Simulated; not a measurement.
# Se32Ca31: the cost of one run

Program: an electronic-structure code, PAW, plane waves. These are calculated values, not measurements.

## 1. Starting point

63 atoms (32 Se, 31 Ca); a = 11.737 Å, b = 11.737 Å, c = 11.737 Å, α = 90.00°, β = 90.00°, γ = 90.00°. All atoms were shaken off their sites by about 0.02 Å along each axis. Defect site 1: (0.500, 0.500, 0.500).

Steps to follow: (2) PBEsol relaxation at the single k point (¼, ¼, ¼), on 1 × NVIDIA H100 80GB HBM3 with 4 threads of AMD EPYC 7R13; (3) HSE06 single point at the single k point (¼, ¼, ¼), on 1 × NVIDIA H100 80GB HBM3 with 4 threads of AMD EPYC 7R13.

## 2. PBEsol relaxation in the fixed cell

Contents of in.yaml:

```yaml
crystal:
  lattice:
    - [11.737076, 0.000000, 0.000000]
    - [0.000000, 11.737076, 0.000000]
    - [0.000000, 0.000000, 11.737076]
  atoms:
    - { symbol: Se, position: [0.254597, 0.999208, 0.003397] }
    - { symbol: Se, position: [0.251410, 0.001646, 0.500362] }
    - { symbol: Se, position: [0.250334, 0.501296, 0.000731] }
    - { symbol: Se, position: [0.251420, 0.503439, 0.501285] }
    - { symbol: Se, position: [0.748011, 0.000229, 0.002711] }
    - { symbol: Se, position: [0.750449, 0.001859, 0.501090] }
    - { symbol: Se, position: [0.750292, 0.498964, 0.999865] }
    - { symbol: Se, position: [0.751130, 0.501031, 0.499528] }
    - { symbol: Se, position: [0.002279, 0.250368, 0.000349] }
    - { symbol: Se, position: [0.996184, 0.250127, 0.499995] }
    - { symbol: Se, position: [0.000858, 0.753732, 0.002269] }
    - { symbol: Se, position: [0.997522, 0.749133, 0.498763] }
    - { symbol: Se, position: [0.503189, 0.250933, 0.999744] }
    - { symbol: Se, position: [0.497924, 0.250985, 0.500106] }
    - { symbol: Se, position: [0.498207, 0.752137, 0.999837] }
    - { symbol: Se, position: [0.499506, 0.749775, 0.502140] }
    - { symbol: Se, position: [0.998815, 0.001954, 0.247677] }
    - { symbol: Se, position: [0.003338, 0.999788, 0.749756] }
    - { symbol: Se, position: [0.999622, 0.498669, 0.251728] }
    - { symbol: Se, position: [0.001750, 0.499767, 0.749518] }
    - { symbol: Se, position: [0.500019, 0.999758, 0.246669] }
    - { symbol: Se, position: [0.500912, 0.998629, 0.748485] }
    - { symbol: Se, position: [0.499369, 0.501197, 0.250040] }
    - { symbol: Se, position: [0.497326, 0.500081, 0.752045] }
    - { symbol: Se, position: [0.251654, 0.247171, 0.248186] }
    - { symbol: Se, position: [0.251241, 0.246741, 0.748982] }
    - { symbol: Se, position: [0.252338, 0.748783, 0.249564] }
    - { symbol: Se, position: [0.250300, 0.746631, 0.746996] }
    - { symbol: Se, position: [0.752450, 0.250724, 0.251915] }
    - { symbol: Se, position: [0.749169, 0.247175, 0.752918] }
    - { symbol: Se, position: [0.750175, 0.752804, 0.248992] }
    - { symbol: Se, position: [0.750350, 0.749561, 0.753885] }
    - { symbol: Ca, position: [0.999930, 0.996728, 0.998773] }
    - { symbol: Ca, position: [0.003831, 0.000133, 0.503136] }
    - { symbol: Ca, position: [0.998856, 0.497761, 0.001077] }
    - { symbol: Ca, position: [0.998784, 0.500850, 0.501086] }
    - { symbol: Ca, position: [0.501045, 0.001402, 0.999560] }
    - { symbol: Ca, position: [0.501398, 0.999654, 0.500009] }
    - { symbol: Ca, position: [0.499963, 0.501621, 0.000815] }
    - { symbol: Ca, position: [0.251360, 0.249631, 0.000650] }
    - { symbol: Ca, position: [0.251740, 0.250717, 0.500206] }
    - { symbol: Ca, position: [0.248730, 0.750151, 0.999729] }
    - { symbol: Ca, position: [0.247287, 0.750820, 0.499694] }
    - { symbol: Ca, position: [0.750488, 0.249237, 0.000924] }
    - { symbol: Ca, position: [0.750803, 0.248495, 0.498795] }
    - { symbol: Ca, position: [0.750214, 0.748807, 0.003103] }
    - { symbol: Ca, position: [0.749947, 0.750150, 0.501001] }
    - { symbol: Ca, position: [0.249094, 0.000530, 0.250412] }
    - { symbol: Ca, position: [0.249826, 0.001080, 0.752046] }
    - { symbol: Ca, position: [0.248416, 0.498865, 0.250895] }
    - { symbol: Ca, position: [0.249651, 0.500301, 0.751625] }
    - { symbol: Ca, position: [0.747676, 0.002274, 0.250357] }
    - { symbol: Ca, position: [0.749444, 0.000468, 0.748989] }
    - { symbol: Ca, position: [0.749513, 0.493899, 0.249224] }
    - { symbol: Ca, position: [0.749163, 0.499714, 0.749326] }
    - { symbol: Ca, position: [0.001680, 0.250215, 0.250354] }
    - { symbol: Ca, position: [0.994654, 0.248461, 0.752861] }
    - { symbol: Ca, position: [0.001360, 0.750950, 0.251454] }
    - { symbol: Ca, position: [0.000395, 0.751538, 0.748764] }
    - { symbol: Ca, position: [0.502161, 0.250821, 0.248227] }
    - { symbol: Ca, position: [0.499882, 0.249901, 0.749375] }
    - { symbol: Ca, position: [0.501996, 0.751828, 0.249040] }
    - { symbol: Ca, position: [0.501545, 0.748645, 0.746647] }
  symmetry: { detect: false }
kpoints:
  mp_grid: { grid: [1, 1, 1], shift: [0.25, 0.25, 0.25] }
hamiltonian:
  xc: pbesol
total_charge: -2
scf:
  occupations: { method: fermi_dirac, width: 0.01 }
relax:
  f_tol: 0.03
  max_steps: 80
  escape_saddle: false
  adjacent_minimum: "off"
output:
  forces: true
  eigenvalues: true
  populations: true
  charged_corrections: { epsilon: 9 }
```

Started as:

```sh
> dft run in.yaml --threads 4 --pin off --max-ram 42750MiB --runs-dir r --events-out ev --progress --plain --backend cuda --devices 0, --max-vram 37GiB
```

What time and memory should one allow on 1 × NVIDIA H100 80GB HBM3 with 4 threads of AMD EPYC 7R13, shared host?

About 16 s, with a peak of 1.6 GiB on the host.
